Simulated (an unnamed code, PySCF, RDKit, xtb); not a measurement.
# Solving C3H7BeF, step by step, part 2 of 2

Only the formula C3H7BeF is given. Aim: find the structure of lowest free energy at 400 K, then its properties.

xtb, the unnamed code and PySCF; isolated molecules.

### 12 Free energies and the winner

Energies in kcal/mol from c045a; G adds the thermal terms to the CCSD(T)/def2-SVP + MP2/def2-TZVPP - MP2/def2-SVP energy. The columns left of the relaxed level are at the tight-binding geometries.

```tsv
label	SMILES	spin	GFN2-xTB	HF/STO-3G	r2SCAN-D4/def2-SVP	B3LYP-D3(BJ)/def2-SVP	HF/def2-SVP	MP2/def2-SVP	CCSD(T)/def2-SVP + MP2/def2-TZVPP - MP2/def2-SVP	G	share at equilibrium	T1
c045a	CC[CH2][Be][F]	singlet	0.0	0.0	0.0	0.0	0.0	0.0	0.0	0.0	65.7 %	0.010
c045b	CC[CH2][Be][F]	singlet	0.7	-0.7	-0.2	0.1	-0.2	-0.1	-0.1	0.5	33.2 %	0.010
c291a	C[CH](C)[Be][F]	singlet	3.1	2.0	2.7	2.5	2.8	2.3	2.7	3.2	1.1 %	0.010
```

Lowest found: c045a, `CC[CH2][Be][F]`, a singlet of point group C1. Bond lengths: C1–C2 1.529 Å, C2–C3 1.541 Å, C3–Be4 1.674 Å, Be4–F5 1.389 Å, C1–H6 1.105 Å, C1–H7 1.103 Å, C1–H8 1.102 Å, C2–H9 1.105 Å, C2–H10 1.105 Å, C3–H11 1.107 Å, C3–H12 1.109 Å. Some angles: C1–C2–C3 113.1°, C2–C3–Be4 116.4°, C3–Be4–F5 178.7°, C1–C2–H9 109.0°, C1–C2–H10 109.1°, C3–C2–H9 110.2°, C3–C2–H10 109.7°, C2–C1–H6 111.3°, C2–C1–H7 111.2°, C2–C1–H8 112.0°.

```xyz
12

C     1.8828   -4.0224    0.9274
C     0.5706   -3.4137    0.4335
C     0.6305   -1.8796    0.2975
Be    1.8147   -1.2684   -0.7159
F     2.7776   -0.7374   -1.5653
H     2.7131   -3.8080    0.2300
H     2.1674   -3.6114    1.9107
H     1.8166   -5.1174    1.0302
H    -0.2422   -3.7034    1.1239
H     0.3069   -3.8635   -0.5405
H    -0.3505   -1.4916   -0.0399
H     0.7827   -1.4303    1.3000
```

### 13 Density, orbitals and dipole (PBE0/def2-TZVPD)

input.yaml

```yaml
crystal:
  periodic: [false, false, false]
  atoms:
    - {symbol: C, position_ang: [1.882817, -4.022441, 0.927444]}
    - {symbol: C, position_ang: [0.570638, -3.413723, 0.433460]}
    - {symbol: C, position_ang: [0.630457, -1.879562, 0.297483]}
    - {symbol: Be, position_ang: [1.814746, -1.268361, -0.715873]}
    - {symbol: F, position_ang: [2.777609, -0.737405, -1.565342]}
    - {symbol: H, position_ang: [2.713078, -3.807989, 0.230049]}
    - {symbol: H, position_ang: [2.167406, -3.611369, 1.910674]}
    - {symbol: H, position_ang: [1.816601, -5.117353, 1.030215]}
    - {symbol: H, position_ang: [-0.242244, -3.703445, 1.123872]}
    - {symbol: H, position_ang: [0.306860, -3.863536, -0.540494]}
    - {symbol: H, position_ang: [-0.350463, -1.491565, -0.039862]}
    - {symbol: H, position_ang: [0.782679, -1.430349, 1.300015]}
basis:
  gaussian: {orbitals: def2-TZVPD}
hamiltonian: {xc: pbe0}
output: {forces: true, orbitals: {seedname: orbitals}}
```

The run is started by

```console
$ dft run input.yaml --threads 2 --pin off --max-ram 4350MiB --events-out events.jsonl --progress --plain --runs-dir runs
```

What it wrote, cut to the lines that bear on the results:

```text
Warning: RAYON_NUM_THREADS=2 ignored (pool sized by the plan → 2); use --threads N
Functional definition: PBE0
  name "PBE0"
[...]
1233 factors; their error is unknown
[...]
mean field -6340.91162177 eV, -233.0242040757 hartree, gradient 1.6e-5 eV, S^2 0.000000; 0 other end points of the search recorded, 0 dependent functions left out
[...]
reference -6340.91167009 eV, -233.0242058517 hartree; 19, 19 occupied and 217, 217 virtual orbitals, 1233 factors
[...]
Atom 7 at     1.816601    -5.117353     1.030215 Å, force    -0.003393     0.301500    -0.032531 eV/Å
Atom 8 at    -0.242244    -3.703445     1.123872 Å, force     0.222293     0.088069    -0.175248 eV/Å
Atom 9 at     0.306860    -3.863536    -0.540494 Å, force     0.083055     0.121690     0.261671 eV/Å
Atom 10 at    -0.350463    -1.491565    -0.039862 Å, force     0.251508    -0.120833     0.105765 eV/Å
Atom 11 at     0.782679    -1.430349     1.300015 Å, force    -0.061547    -0.135871    -0.255217 eV/Å
Dipole moment:    -0.226395    -0.131124     0.195513 e Å
```

Run time: 27 s. Hardware: 2 threads of AMD EPYC (Zen 3), shared host; peak memory 0.57 GiB.

### 14 Frequencies after a tight-binding relaxation (GFN2-xTB)

start.xyz

```xyz
12
c045a
C      1.882817    -4.022441     0.927444
C      0.570638    -3.413723     0.433460
C      0.630457    -1.879562     0.297483
Be     1.814746    -1.268361    -0.715873
F      2.777609    -0.737405    -1.565342
H      2.713078    -3.807989     0.230049
H      2.167406    -3.611369     1.910674
H      1.816601    -5.117353     1.030215
H     -0.242244    -3.703445     1.123872
H      0.306860    -3.863536    -0.540494
H     -0.350463    -1.491565    -0.039862
H      0.782679    -1.430349     1.300015
```

The run is started by

```console
$ xtb start.xyz --gfn 2 --ohess tight
```

What it wrote, cut to the lines that bear on the results:

```text
[...]
         ::                     SUMMARY                     ::
         :::::::::::::::::::::::::::::::::::::::::::::::::::::
         :: total energy             -15.444953781883 Eh    ::
         :: gradient norm              0.000057318858 Eh/a0 ::
         :: HOMO-LUMO gap              5.556680382013 eV    ::
         ::.................................................::
         :: SCC energy               -15.617836394181 Eh    ::
         :: -> isotropic ES           -0.019145442972 Eh    ::
         :: -> anisotropic ES          0.004715418281 Eh    ::
         :: -> anisotropic XC          0.003657699228 Eh    ::
         :: -> dispersion             -0.005001666794 Eh    ::
         :: repulsion energy           0.172882612298 Eh    ::
         :: add. restraining           0.000000000000 Eh    ::
         :: total charge               0.000000000000 e     ::
         :::::::::::::::::::::::::::::::::::::::::::::::::::::
[...]
          | TOTAL ENERGY              -15.444953781860 Eh   |
          | TOTAL ENTHALPY            -15.341590982578 Eh   |
          | TOTAL FREE ENERGY         -15.380146522353 Eh   |
          | GRADIENT NORM               0.000057411518 Eh/α |
[...]
```

### 15 Electronic excitations (TD-CAM-B3LYP/def2-SVPD)

An in-house driver calls PySCF's response routines at TD-CAM-B3LYP/def2-SVPD; it has no typed input.

What it wrote:

```text
coarse grid: 9752 points
cycle   1  E = -232.8343208337  dE =  2.228e-01  |g| = 5.887e-01  |ddm| = 4.278e+00
cycle   2  E = -232.7973035018  dE =  3.702e-02  |g| = 8.233e-01  |ddm| = 1.135e+00
cycle   3  E = -232.9063184477  dE = -1.090e-01  |g| = 5.221e-02  |ddm| = 5.450e-01
cycle   4  E = -232.9069025634  dE = -5.841e-04  |g| = 3.053e-02  |ddm| = 1.090e-01
cycle   5  E = -232.9071478182  dE = -2.453e-04  |g| = 2.725e-03  |ddm| = 3.790e-02
cycle   6  E = -232.9071509512  dE = -3.133e-06  |g| = 1.308e-03  |ddm| = 7.749e-03
final grid: 93864 points
cycle   7  E = -232.9365202066  dE = -5.310e-05  |g| = 3.977e-03  |ddm| = 5.980e-02
cycle   8  E = -232.9365203692  dE = -1.626e-07  |g| = 4.155e-03  |ddm| = 9.955e-03
cycle   9  E = -232.9365240384  dE = -3.669e-06  |g| = 3.695e-04  |ddm| = 4.015e-03
cycle  10  E = -232.9365240495  dE = -1.116e-08  |g| = 2.889e-04  |ddm| = 5.759e-04
cycle  11  E = -232.9365240651  dE = -1.563e-08  |g| = 1.920e-05  |ddm| = 2.663e-04
cycle  12  E = -232.9365240653  dE = -1.259e-10  |g| = 6.922e-06  |ddm| = 4.969e-05
converged SCF energy = -232.9365240653

Static polarisability (au): isotropic 51.386, principal 46.577 51.150 56.432

Singlet excitations
state   eV       nm        f      main configurations
  1   7.1624    173.1   0.04088   H->L 0.61, H->L+1 0.26
  2   7.3547    168.6   0.06460   H->L+1 0.58, H->L 0.27
  3   7.6052    163.0   0.04426   H->L+2 0.73, H->L+4 0.14
  4   8.3005    149.4   0.04262   H->L+3 0.73
  5   8.5275    145.4   0.00800   H-1->L 0.48, H-1->L+1 0.33
  6   8.6833    142.8   0.01038   H-2->L 0.49, H-2->L+1 0.29
  7   8.7047    142.4   0.02399   H->L+4 0.67, H->L+5 0.12, H->L+2 0.08
  8   8.9668    138.3   0.02777   H-1->L+1 0.25, H-1->L 0.23, H->L+5 0.12

Triplet excitations (Tamm-Dancoff, eV): 6.6208 6.8579 6.9772
```

The roots found:

```tsv
excited state	energy (eV)	strength
1	7.162	0.0409
2	7.355	0.0646
3	7.605	0.0443
4	8.300	0.0426
5	8.527	0.0080
6	8.683	0.0104
7	8.705	0.0240
8	8.967	0.0278
```

### 16 NMR shieldings (GIAO PBE0/pcSseg-1)

An in-house driver calls PySCF's response routines at GIAO PBE0/pcSseg-1; it has no typed input.

What it wrote:

```text
coarse grid: 9752 points
cycle   1  E = -232.7945752701  dE =  1.568e-01  |g| = 6.638e-01  |ddm| = 2.816e+00
cycle   2  E = -232.6955877305  dE =  9.899e-02  |g| = 1.047e+00  |ddm| = 9.755e-01
cycle   3  E = -232.8793169085  dE = -1.837e-01  |g| = 9.059e-02  |ddm| = 5.694e-01
cycle   4  E = -232.8809998756  dE = -1.683e-03  |g| = 2.977e-02  |ddm| = 8.338e-02
cycle   5  E = -232.8811944062  dE = -1.945e-04  |g| = 4.467e-03  |ddm| = 2.233e-02
cycle   6  E = -232.8811984161  dE = -4.010e-06  |g| = 1.668e-03  |ddm| = 4.471e-03
final grid: 93864 points
cycle   7  E = -232.9048942477  dE = -5.699e-05  |g| = 8.703e-03  |ddm| = 1.908e-02
cycle   8  E = -232.9048839170  dE =  1.033e-05  |g| = 1.110e-02  |ddm| = 1.428e-02
cycle   9  E = -232.9049121217  dE = -2.820e-05  |g| = 5.240e-04  |ddm| = 7.866e-03
cycle  10  E = -232.9049121526  dE = -3.091e-08  |g| = 3.088e-04  |ddm| = 4.246e-04
cycle  11  E = -232.9049121684  dE = -1.574e-08  |g| = 4.581e-05  |ddm| = 1.903e-04
cycle  12  E = -232.9049121688  dE = -3.916e-10  |g| = 1.551e-05  |ddm| = 4.278e-05
converged SCF energy = -232.9049121688

GIAO shielding tensors (ppm)
atom      isotropic    diamagn.    paramagn.     s11        s22        s33       span
  0 C      162.344     243.979     -81.635    145.588    156.955    184.489     38.901
  1 C      163.399     242.272     -78.874    156.696    164.473    169.027     12.331
  2 C      179.765     255.487     -75.722    162.083    174.784    202.428     40.346
  3 Be      99.946     148.366     -48.420     68.355     70.734    160.750     92.395
  4 F      315.336     475.560    -160.223    229.550    238.215    478.243    248.693
  5 H       30.602      26.913       3.689     27.120     29.163     35.523      8.403
  6 H       30.296      27.239       3.057     26.856     28.397     35.636      8.780
  7 H       29.900      23.414       6.486     25.587     27.050     37.063     11.476
  8 H       29.615      28.912       0.703     24.296     28.461     36.089     11.793
  9 H       29.954      28.898       1.056     25.329     28.742     35.790     10.461
 10 H       30.825      34.489      -3.664     25.964     28.430     38.079     12.115
 11 H       31.177      34.030      -2.853     27.135     29.312     37.086      9.951
```

Isotropic shieldings, averaged over atoms that the bond graph makes equivalent (absolute, not shifts):

```tsv
atoms	shielding (ppm)
C1	162.3
C2	163.4
C3	179.8
Be4	99.9
F5	315.3
H6, H7, H8	30.27
H9, H10	29.78
H11, H12	31.00
```

### 17 The cation at the same geometry (PBE0/def2-TZVPD)

Edit input.yaml of step 13 so:

```diff
@@ -16,4 +16,9 @@
 basis:
-  gaussian: {orbitals: def2-TZVPD}
-hamiltonian: {xc: pbe0}
-output: {forces: true, orbitals: {seedname: orbitals}}
+  gaussian:
+    orbitals: def2-TZVPD
+total_charge: 1
+magnetization:
+  spin_polarized: true
+  initial_magnetization: 1
+hamiltonian:
+  xc: pbe0
```

The run is started by

```console
$ dft run input.yaml --threads 2 --pin off --max-ram 4350MiB --events-out events.jsonl --progress --plain --runs-dir runs
```

What it wrote, cut to the lines that bear on the results:

```text
Warning: RAYON_NUM_THREADS=2 ignored (pool sized by the plan → 2); use --threads N
[... 2 set-up lines as earlier in the session ...]
[...]
1233 factors; their error is unknown
[...]
mean field -6330.52903922 eV, -232.6426512045 hartree, gradient 3.3e-5 eV, S^2 0.753822; 4 other end points of the search recorded, 0 dependent functions left out
reference -6330.52908353 eV, -232.6426528329 hartree; 19, 18 occupied and 217, 218 virtual orbitals, 1233 factors
Total energy: -6330.52908353 eV, -232.6426528329 hartree
```

Wall time 44 s (2 threads of AMD EPYC (Zen 3), shared host); peak memory 0.69 GiB.

Difference from the parent: 10.38 eV.

### 18 The anion at the same geometry (PBE0/def2-TZVPD)

input.yaml

```yaml
basis:
  gaussian:
    orbitals: def2-TZVPD
crystal:
  periodic: [false, false, false]
  atoms:
    - symbol: C
      position_ang: [1.882817, -4.022441, 0.927444]
    - symbol: C
      position_ang: [0.570638, -3.413723, 0.433460]
    - symbol: C
      position_ang: [0.630457, -1.879562, 0.297483]
    - symbol: Be
      position_ang: [1.814746, -1.268361, -0.715873]
    - symbol: F
      position_ang: [2.777609, -0.737405, -1.565342]
    - symbol: H
      position_ang: [2.713078, -3.807989, 0.230049]
    - symbol: H
      position_ang: [2.167406, -3.611369, 1.910674]
    - symbol: H
      position_ang: [1.816601, -5.117353, 1.030215]
    - symbol: H
      position_ang: [-0.242244, -3.703445, 1.123872]
    - symbol: H
      position_ang: [0.306860, -3.863536, -0.540494]
    - symbol: H
      position_ang: [-0.350463, -1.491565, -0.039862]
    - symbol: H
      position_ang: [0.782679, -1.430349, 1.300015]
total_charge: -1
magnetization:
  spin_polarized: true
  initial_magnetization: 1
hamiltonian:
  xc: {name: PBE0}
scf:
  lower_state_search: off
```

The run is started by

```console
$ dft run input.yaml --threads 2 --pin off --max-ram 4350MiB --events-out events.jsonl --progress --plain --runs-dir runs
```

What it wrote, cut to the lines that bear on the results:

```text
Warning: RAYON_NUM_THREADS=2 ignored (pool sized by the plan → 2); use --threads N
[... 2 set-up lines as earlier in the session ...]
[...]
1233 factors; their error is unknown
[...]
mean field -6340.13300264 eV, -232.9955903505 hartree, gradient 2.5e-6 eV, S^2 0.750234; 0 other end points of the search recorded, 0 dependent functions left out
reference -6340.13304487 eV, -232.9955919023 hartree; 20, 19 occupied and 216, 217 virtual orbitals, 1233 factors
Total energy: -6340.13304487 eV, -232.9955919023 hartree
Checks for a lower state left out: stability, starts, cluster_reference, orbital_swaps, neighbouring_geometries, increment
```

It took 31 s on 2 threads of AMD EPYC (Zen 3), shared host; peak memory 0.64 GiB.

Parent less the species with the added electron: -0.78 eV. The extra electron isn't bound at this geometry, so the number measures the basis, not the molecule.

### 19 The triplet at the same geometry (PBE0/def2-TZVPD)

input.yaml

```yaml
crystal:
  periodic: [false, false, false]
  atoms:
    - {symbol: C, position_ang: [1.882817, -4.022441, 0.927444]}
    - {symbol: C, position_ang: [0.570638, -3.413723, 0.433460]}
    - {symbol: C, position_ang: [0.630457, -1.879562, 0.297483]}
    - {symbol: Be, position_ang: [1.814746, -1.268361, -0.715873]}
    - {symbol: F, position_ang: [2.777609, -0.737405, -1.565342]}
    - {symbol: H, position_ang: [2.713078, -3.807989, 0.230049]}
    - {symbol: H, position_ang: [2.167406, -3.611369, 1.910674]}
    - {symbol: H, position_ang: [1.816601, -5.117353, 1.030215]}
    - {symbol: H, position_ang: [-0.242244, -3.703445, 1.123872]}
    - {symbol: H, position_ang: [0.306860, -3.863536, -0.540494]}
    - {symbol: H, position_ang: [-0.350463, -1.491565, -0.039862]}
    - {symbol: H, position_ang: [0.782679, -1.430349, 1.300015]}
basis:
  gaussian: {orbitals: def2-TZVPD}
magnetization: {spin_polarized: true, initial_magnetization: 2}
hamiltonian: {xc: {name: PBE0}}
```

The run is started by

```console
$ dft run input.yaml --threads 2 --pin off --max-ram 4350MiB --events-out events.jsonl --progress --plain --runs-dir runs
```

What it wrote, cut to the lines that bear on the results:

```text
Warning: RAYON_NUM_THREADS=2 ignored (pool sized by the plan → 2); use --threads N
[... 2 set-up lines as earlier in the session ...]
[...]
1233 factors; their error is unknown
[...]
mean field -6334.47511768 eV, -232.7876669134 hartree, gradient 4.0e-6 eV, S^2 2.004257; 5 other end points of the search recorded, 0 dependent functions left out
reference -6334.47518329 eV, -232.7876693245 hartree; 20, 18 occupied and 216, 218 virtual orbitals, 1233 factors
Total energy: -6334.47518329 eV, -232.7876693245 hartree
```

It took 81 s on 2 threads of AMD EPYC (Zen 3), shared host; peak memory 0.7 GiB.

It lies 6.44 eV above the singlet.

### 20 Results

This closing draws on all 2 parts.

| quantity | value |
| --- | --- |
| lowest structure found | CC[CH2][Be][F], singlet, C1 |
| next finalist | CC[CH2][Be][F], singlet, 0.5 kcal/mol higher in G |
| share at equilibrium, among the finalists | 65.7 % |
| funnel | 24 starts, 15 minima at GFN2-xTB, 8 screening runs, 3 relaxed, 3 ranked |
| harmonic wavenumbers, lowest and highest (B3LYP-D3(BJ)/def2-SVP) | 78 and 3106 cm⁻¹ |
| rotational constants, same geometry | 0.3177, 0.07802, 0.06693 cm⁻¹ |
| dipole moment (PBE0/def2-TZVPD) | 1.57 D |
| HOMO energy (PBE0/def2-TZVPD) | -8.12 eV |
| LUMO energy (PBE0/def2-TZVPD) | -0.16 eV |
| HOMO–LUMO gap (PBE0/def2-TZVPD) | 7.96 eV |
| lowest excitation (TD-CAM-B3LYP/def2-SVPD) | 7.16 eV (f = 0.041) |
| strongest of the states computed, same level | 7.35 eV (f = 0.065) |
| lowest triplet excitation, same level, Tamm-Dancoff | 6.62 eV |
| vertical ionisation energy | 10.38 eV |
| vertical electron affinity | -0.78 eV (unbound: the value depends on the basis) |
| vertical triplet less singlet | +6.44 eV |

In words: The lowest structure found is `CC[CH2][Be][F]`. The next finalist is drawn with the same bonds. At 0.5 kcal/mol the two aren't resolved. GFN2-xTB, HF/STO-3G, r2SCAN-D4/def2-SVP, B3LYP-D3(BJ)/def2-SVP, HF/def2-SVP and MP2/def2-SVP already put its bonding pattern lowest among the structures in one piece. The search is not exhaustive (a finite list of starts, one conformer a finalist), so a lower isomer can't be ruled out. Patterns outside the rules of the enumeration were met only by chance.
